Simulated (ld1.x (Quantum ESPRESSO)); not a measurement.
# Pseudopotential generation for osmium: RRKJ, PBE, part 2 of 2

Aim: build the potential from the settings below, then test how well it stands in for the atom: other configurations, scattering, ghost states and the plane-wave cutoff that it needs.

ld1.x (Quantum ESPRESSO) 7.5; PBE, scalar-relativistic. The steps go on from the part before.

### Step 3. Testing the new file in other configurations

The input, Os.test.in:

```
 &input
   title='Os', zed=76., rel=1, dft='PBE', iswitch=2,
   config='[Xe] 4f13.5 5d6.5 6s2 6p0'
 /
 &test
   file_pseudo='Os.UPF', nconf=8,
   configts(1)='4f13.5 5d6.5 6s2 6p0',
   configts(2)='4f14 5d6 6s2 6p0',
   configts(3)='4f14 5d6 6s1 6p0',
   configts(4)='4f14 5d6 6s0 6p0',
   configts(5)='4f14 5d6 6s0 6p1',
   configts(6)='4f13 5d7 6s1 6p0',
   configts(7)='4f14 5d7 6s1 6p0',
   configts(8)='4f13 5d7 6s2 6p0'
 /
```

Command:

```sh
$ ld1.x < Os.test.in > Os.test.out
```

Os.test.out, the pseudopotential blocks, each with the warnings that came before it:

```text
     Warning: n=4, l=3 expected 0 nodes, found 1
     ---------------------- Testing the pseudopotential ----------------------

     Os
     scalar relativistic calculation

     atomic number is 76.00   valence charge is 22.00
     dft =PBE   lsd =0 sic =0 latt =0  beta=0.20 tr2=1.0E-14
     mesh =1275 r(mesh) =  98.91557 xmin = -7.00 dx = 0.01250

     n l     nl             e AE (Ry)        e PS (Ry)    De AE-PS (Ry)
     4 3     4F   1(13.50)       -4.18475       -4.18475       -0.00000
     3 2     5D   1( 6.50)       -0.49736       -0.49737        0.00000
     1 0     6S   1( 2.00)       -0.45394       -0.45394        0.00000
     2 1     6P   1( 0.00)       -0.09151       -0.09151        0.00000

     eps = 7.1E-15  iter = 31

     Etot =  -34505.952245 Ry,  -17252.976122 Ha, -469477.397157 eV
     Etotps =  -627.340930 Ry,    -313.670465 Ha,   -8535.408177 eV

     Ekin =     958.293113 Ry,     479.146557 Ha,   13038.242023 eV
     Encl =    -797.704473 Ry,    -398.852237 Ha,  -10853.322267 eV
     Ehrt =     462.782932 Ry,     231.391466 Ha,    6296.482550 eV
     Ecxc =    -187.752497 Ry,     -93.876249 Ha,   -2554.502859 eV
     (Ecc =    -109.877733 Ry,     -54.938866 Ha,   -1494.962716 eV)
     Epseu=   -1062.960005 Ry,    -531.480002 Ha,  -14462.307624 eV

     ---------------------- End of pseudopotential test ----------------------

     ---------------------- Testing the pseudopotential ----------------------

     Os
     scalar relativistic calculation

     atomic number is 76.00   valence charge is 22.00
     dft =PBE   lsd =0 sic =0 latt =0  beta=0.20 tr2=1.0E-14
     mesh =1275 r(mesh) =  98.91557 xmin = -7.00 dx = 0.01250

     n l     nl             e AE (Ry)        e PS (Ry)    De AE-PS (Ry)
     4 3     4F   1(14.00)       -3.82038       -3.59052       -0.22986  !
     3 2     5D   1( 6.00)       -0.45972       -0.44641       -0.01331  !
     1 0     6S   1( 2.00)       -0.45176       -0.45855        0.00679  !
     2 1     6P   1( 0.00)       -0.09329       -0.09709        0.00379

     eps = 4.2E-15  iter = 32

     Etot =  -34507.716204 Ry,  -17253.858102 Ha, -469501.397053 eV
     Etotps =  -629.048415 Ry,    -314.524207 Ha,   -8558.639692 eV
     dEtot_ae =      -1.763960 Ry
     dEtot_ps =      -1.707485 Ry,   Delta E=      -0.056475 Ry

     Ekin =     981.581345 Ry,     490.790672 Ha,   13355.094550 eV
     Encl =    -803.748045 Ry,    -401.874023 Ha,  -10935.549252 eV
     Ehrt =     471.392361 Ry,     235.696180 Ha,    6413.619802 eV
     Ecxc =    -189.086786 Ry,     -94.543393 Ha,   -2572.656785 eV
     (Ecc =    -109.877733 Ry,     -54.938866 Ha,   -1494.962716 eV)
     Epseu=   -1089.187289 Ry,    -544.593644 Ha,  -14819.148007 eV

     ---------------------- End of pseudopotential test ----------------------

     ---------------------- Testing the pseudopotential ----------------------

     Os
     scalar relativistic calculation

     atomic number is 76.00   valence charge is 22.00
     dft =PBE   lsd =0 sic =0 latt =0  beta=0.20 tr2=1.0E-14
     mesh =1275 r(mesh) =  98.91557 xmin = -7.00 dx = 0.01250

     n l     nl             e AE (Ry)        e PS (Ry)    De AE-PS (Ry)
     4 3     4F   1(14.00)       -4.41068       -4.16342       -0.24726  !
     3 2     5D   1( 6.00)       -1.03916       -1.02391       -0.01524  !
     1 0     6S   1( 1.00)       -0.96585       -0.97542        0.00957  !
     2 1     6P   1( 0.00)       -0.52175       -0.52961        0.00786  !

     eps = 7.0E-15  iter = 21

     Etot =  -34507.012330 Ry,  -17253.506165 Ha, -469491.820349 eV
     Etotps =  -628.336134 Ry,    -314.168067 Ha,   -8548.948614 eV
     dEtot_ae =      -1.060085 Ry
     dEtot_ps =      -0.995204 Ry,   Delta E=      -0.064881 Ry

     Ekin =     981.977748 Ry,     490.988874 Ha,   13360.487891 eV
     Encl =    -790.603118 Ry,    -395.301559 Ha,  -10756.703402 eV
     Ehrt =     458.996757 Ry,     229.498379 Ha,    6244.969022 eV
     Ecxc =    -188.703083 Ry,     -94.351541 Ha,   -2567.436237 eV
     (Ecc =    -109.877733 Ry,     -54.938866 Ha,   -1494.962716 eV)
     Epseu=   -1090.004438 Ry,    -545.002219 Ha,  -14830.265889 eV

     ---------------------- End of pseudopotential test ----------------------

     ---------------------- Testing the pseudopotential ----------------------

     Os
     scalar relativistic calculation

     atomic number is 76.00   valence charge is 22.00
     dft =PBE   lsd =0 sic =0 latt =0  beta=0.20 tr2=1.0E-14
     mesh =1275 r(mesh) =  98.91557 xmin = -7.00 dx = 0.01250

     n l     nl             e AE (Ry)        e PS (Ry)    De AE-PS (Ry)
     4 3     4F   1(14.00)       -5.08019       -4.81483       -0.26535  !
     3 2     5D   1( 6.00)       -1.68483       -1.66858       -0.01625  !
     1 0     6S   1( 0.00)       -1.52855       -1.54165        0.01310  !
     2 1     6P   1( 0.00)       -1.01023       -1.02241        0.01219  !

     eps = 3.0E-15  iter = 21

     Etot =  -34505.769134 Ry,  -17252.884567 Ha, -469474.905810 eV
     Etotps =  -627.081287 Ry,    -313.540644 Ha,   -8531.875554 eV
     dEtot_ae =       0.183111 Ry
     dEtot_ps =       0.259643 Ry,   Delta E=      -0.076532 Ry

     Ekin =     982.365889 Ry,     491.182945 Ha,   13365.768823 eV
     Encl =    -775.780064 Ry,    -387.890032 Ha,  -10555.025478 eV
     Ehrt =     445.589193 Ry,     222.794596 Ha,    6062.549816 eV
     Ecxc =    -188.281009 Ry,     -94.140505 Ha,   -2561.693633 eV
     (Ecc =    -109.877733 Ry,     -54.938866 Ha,   -1494.962716 eV)
     Epseu=   -1090.975296 Ry,    -545.487648 Ha,  -14843.475084 eV

     ---------------------- End of pseudopotential test ----------------------

     ---------------------- Testing the pseudopotential ----------------------

     Os
     scalar relativistic calculation

     atomic number is 76.00   valence charge is 22.00
     dft =PBE   lsd =0 sic =0 latt =0  beta=0.20 tr2=1.0E-14
     mesh =1275 r(mesh) =  98.91557 xmin = -7.00 dx = 0.01250

     n l     nl             e AE (Ry)        e PS (Ry)    De AE-PS (Ry)
     4 3     4F   1(14.00)       -4.52776       -4.27881       -0.24895  !
     3 2     5D   1( 6.00)       -1.14365       -1.12846       -0.01519  !
     1 0     6S   1( 0.00)       -1.03971       -1.04871        0.00900  !
     2 1     6P   1( 1.00)       -0.58007       -0.58667        0.00660  !

     eps = 8.6E-15  iter = 22

     Etot =  -34506.560705 Ry,  -17253.280353 Ha, -469485.675687 eV
     Etotps =  -627.882389 Ry,    -313.941195 Ha,   -8542.775103 eV
     dEtot_ae =      -0.608461 Ry
     dEtot_ps =      -0.541459 Ry,   Delta E=      -0.067002 Ry

     Ekin =     982.427886 Ry,     491.213943 Ha,   13366.612335 eV
     Encl =    -787.981646 Ry,    -393.990823 Ha,  -10721.036462 eV
     Ehrt =     456.645242 Ry,     228.322621 Ha,    6212.975027 eV
     Ecxc =    -188.568513 Ry,     -94.284257 Ha,   -2565.605325 eV
     (Ecc =    -109.877733 Ry,     -54.938866 Ha,   -1494.962716 eV)
     Epseu=   -1090.405358 Ry,    -545.202679 Ha,  -14835.720678 eV

     ---------------------- End of pseudopotential test ----------------------

     ---------------------- Testing the pseudopotential ----------------------

     Os
     scalar relativistic calculation

     atomic number is 76.00   valence charge is 22.00
     dft =PBE   lsd =0 sic =0 latt =0  beta=0.20 tr2=1.0E-14
     mesh =1275 r(mesh) =  98.91557 xmin = -7.00 dx = 0.01250

     n l     nl             e AE (Ry)        e PS (Ry)    De AE-PS (Ry)
     4 3     4F   1(13.00)       -5.16162       -5.37913        0.21751  !
     3 2     5D   1( 7.00)       -1.13102       -1.14474        0.01372  !
     1 0     6S   1( 1.00)       -0.98151       -0.97545       -0.00606  !
     2 1     6P   1( 0.00)       -0.52617       -0.52027       -0.00590  !

     eps = 8.5E-15  iter = 22

     Etot =  -34503.309376 Ry,  -17251.654688 Ha, -469441.439091 eV
     Etotps =  -624.652123 Ry,    -312.326061 Ha,   -8498.825094 eV
     dEtot_ae =       2.642869 Ry
     dEtot_ps =       2.688807 Ry,   Delta E=      -0.045938 Ry

     Ekin =     934.705584 Ry,     467.352792 Ha,   12717.317335 eV
     Encl =    -778.109180 Ry,    -389.054590 Ha,  -10586.714716 eV
     Ehrt =     441.545456 Ry,     220.772728 Ha,    6007.531971 eV
     Ecxc =    -186.004605 Ry,     -93.002303 Ha,   -2530.721576 eV
     (Ecc =    -109.877733 Ry,     -54.938866 Ha,   -1494.962716 eV)
     Epseu=   -1036.789378 Ry,    -518.394689 Ha,  -14106.238107 eV

     ---------------------- End of pseudopotential test ----------------------

     ---------------------- Testing the pseudopotential ----------------------

     Os
     scalar relativistic calculation

     atomic number is 76.00   valence charge is 22.00
     dft =PBE   lsd =0 sic =0 latt =0  beta=0.20 tr2=1.0E-14
     mesh =1275 r(mesh) =  98.91557 xmin = -7.00 dx = 0.01250

     n l     nl             e AE (Ry)        e PS (Ry)    De AE-PS (Ry)
     4 3     4F   1(14.00)       -3.64126       -3.37492       -0.26635  !
     3 2     5D   1( 7.00)       -0.34575       -0.33210       -0.01365  !
     1 0     6S   1( 1.00)       -0.39912       -0.41155        0.01242  !
     2 1     6P   1( 0.00)       -0.07264       -0.07978        0.00714  !

     eps = 6.6E-15  iter = 23

     Etot =  -34507.692899 Ry,  -17253.846450 Ha, -469501.079967 eV
     Etotps =  -629.001374 Ry,    -314.500687 Ha,   -8557.999675 eV
     dEtot_ae =      -1.740654 Ry
     dEtot_ps =      -1.660444 Ry,   Delta E=      -0.080210 Ry

     Ekin =     983.053136 Ry,     491.526568 Ha,   13375.119286 eV
     Encl =    -806.915973 Ry,    -403.457987 Ha,  -10978.651111 eV
     Ehrt =     475.246826 Ry,     237.623413 Ha,    6466.062468 eV
     Ecxc =    -189.381973 Ry,     -94.690987 Ha,   -2576.673009 eV
     (Ecc =    -109.877733 Ry,     -54.938866 Ha,   -1494.962716 eV)
     Epseu=   -1091.003389 Ry,    -545.501695 Ha,  -14843.857309 eV

     ---------------------- End of pseudopotential test ----------------------

     ---------------------- Testing the pseudopotential ----------------------

     Os
     scalar relativistic calculation

     atomic number is 76.00   valence charge is 22.00
     dft =PBE   lsd =0 sic =0 latt =0  beta=0.20 tr2=1.0E-14
     mesh =1275 r(mesh) =  98.91557 xmin = -7.00 dx = 0.01250

     n l     nl             e AE (Ry)        e PS (Ry)    De AE-PS (Ry)
     4 3     4F   1(13.00)       -4.55720       -4.78893        0.23173  !
     3 2     5D   1( 7.00)       -0.53522       -0.54983        0.01460  !
     1 0     6S   1( 2.00)       -0.45575       -0.44955       -0.00620  !
     2 1     6P   1( 0.00)       -0.08977       -0.08639       -0.00339

     eps = 3.2E-15  iter = 33

     Etot =  -34504.022954 Ry,  -17252.011477 Ha, -469451.147818 eV
     Etotps =  -625.359639 Ry,    -312.679820 Ha,   -8508.451346 eV
     dEtot_ae =       1.929291 Ry
     dEtot_ps =       1.981291 Ry,   Delta E=      -0.052000 Ry

     Ekin =     934.279531 Ry,     467.139765 Ha,   12711.520583 eV
     Encl =    -791.585593 Ry,    -395.792797 Ha,  -10770.070664 eV
     Ehrt =     454.307729 Ry,     227.153864 Ha,    6181.171538 eV
     Ecxc =    -186.406715 Ry,     -93.203357 Ha,   -2536.192557 eV
     (Ecc =    -109.877733 Ry,     -54.938866 Ha,   -1494.962716 eV)
     Epseu=   -1035.954590 Ry,    -517.977295 Ha,  -14094.880246 eV

     ---------------------- End of pseudopotential test ----------------------
```

Energies count from the reference configuration 4f13.5 5d6.5 6s2 6p0; the error is all-electron less pseudo.

| valence configuration | charge | ΔE all-electron (eV) | error AE − PS (meV) |
| --- | --- | --- | --- |
| 4f14 5d6 6s2 6p0 | 0 | -24.000 | -768 |
| 4f14 5d6 6s1 6p0 | +1 | -14.423 | -883 |
| 4f14 5d6 6s0 6p0 | +2 | 2.491 | -1041 |
| 4f14 5d6 6s0 6p1 | +1 | -8.279 | -912 |
| 4f13 5d7 6s1 6p0 | +1 | 35.958 | -625 |
| 4f14 5d7 6s1 6p0 | 0 | -23.683 | -1091 |
| 4f13 5d7 6s2 6p0 | 0 | 26.249 | -707 |

### Step 4. Does it scatter like the atom?

Taken from the files of the generation run. The phase is arctan(r·u′/u) with u = r·R, unwrapped, with energies in Ry. A pole is an energy at which the radial function vanishes at the test radius. The pseudo phase is shifted by a multiple of π to meet the all-electron one at the reference energy. Levels narrower than the energy grid can be missing from the poles. The last column is the largest difference on the grid between −1 and +1 Ry.

```tsv
channel	radius (bohr)	reference (Ry)	poles AE	poles PS	window around the reference with phases within 0.05 rad (Ry)	largest difference near zero (rad)
s	4.01	-0.45	-0.15, 3.06	-0.15, 2.80	below 0.9	0.019
p	4.01	-0.09	-3.85, 0.62, 4.09	0.61, 3.68	-3.8 to 1.6	0.004
d	4.01	-0.50	-0.45, 1.98	-0.45, 2.12	below 0.5	0.145
f	4.01	-4.18	1.76, 4.39	2.14	below 0.6	0.179
```

Phases (rad) along the scan:

```tsv
E (Ry)	f AE	f PS	p AE	p PS
-6.00	1.473	1.473	1.467	-1.675
-5.48	1.469	1.469	1.462	-1.680
-4.96	1.464	1.464	1.456	-1.685
-4.44	1.458	1.458	1.449	-1.692
-3.92	1.452	1.452	1.440	-1.701
-3.40	1.444	1.444	-1.711	-1.711
-2.88	1.435	1.435	-1.724	-1.725
-2.36	1.423	1.423	-1.743	-1.743
-1.84	1.408	1.408	-1.770	-1.770
-1.32	1.387	1.387	-1.815	-1.815
-0.80	1.355	1.355	-1.917	-1.917
-0.28	1.299	1.301	-2.447	-2.448
0.24	1.169	1.179	-4.490	-4.492
0.76	0.472	0.651	-4.758	-4.762
1.28	-1.300	-1.130	-4.902	-4.917
1.80	-1.583	-1.484	-5.228	-5.372
2.32	-1.765	-1.606	-7.127	-7.388
2.84	-2.766	-1.707	-7.655	-7.717
3.36	-4.473	-1.905	-7.775	-7.815
3.88	-4.641	-3.364	-7.835	-7.875
4.40	-4.714	-4.444	-7.880	-7.936
4.92	-4.774	-4.598	-7.924	-8.038
```

### Step 5. Cutoff and ghost test in a Bessel basis

This step uses the generator's waves and projectors in a separate script. Basis: spherical Bessel functions vanishing at 20 bohr, q² up to the cutoff; potential fixed at the reference.

Even at 400 Ry an occupied level stays 20 mRy from its reference, so no cutoffs are read. The ghost test is not conclusive.

### Step 6. Summary of results

What follows sums up all 2 parts.

| quantity | value |
| --- | --- |
| cutoffs | not determined |
| bound ghosts | not determined |
| largest test error (AE − PS) | -1091 meV, for 4f14 5d7 6s1 6p0 |
| largest phase difference near zero energy, channels read | 0.179 rad |

What this shows: The worst unpolarised test, 4f14 5d7 6s1 6p0, is off by 1091 meV on 23.7 eV; by total energies transferability rates as poor. Even at 400 Ry an occupied level stays 20 mRy from its reference, so no cutoffs are read. Ghosts could not be judged. Of the channels read, f scatters worst near zero energy, by up to 0.18 rad. All of this concerns the isolated atom, not yet a solid.

Timing: the run behind this took 2.4 s of wall time on one thread of Arm Neoverse V1. The machine was shared, so the time is rough.
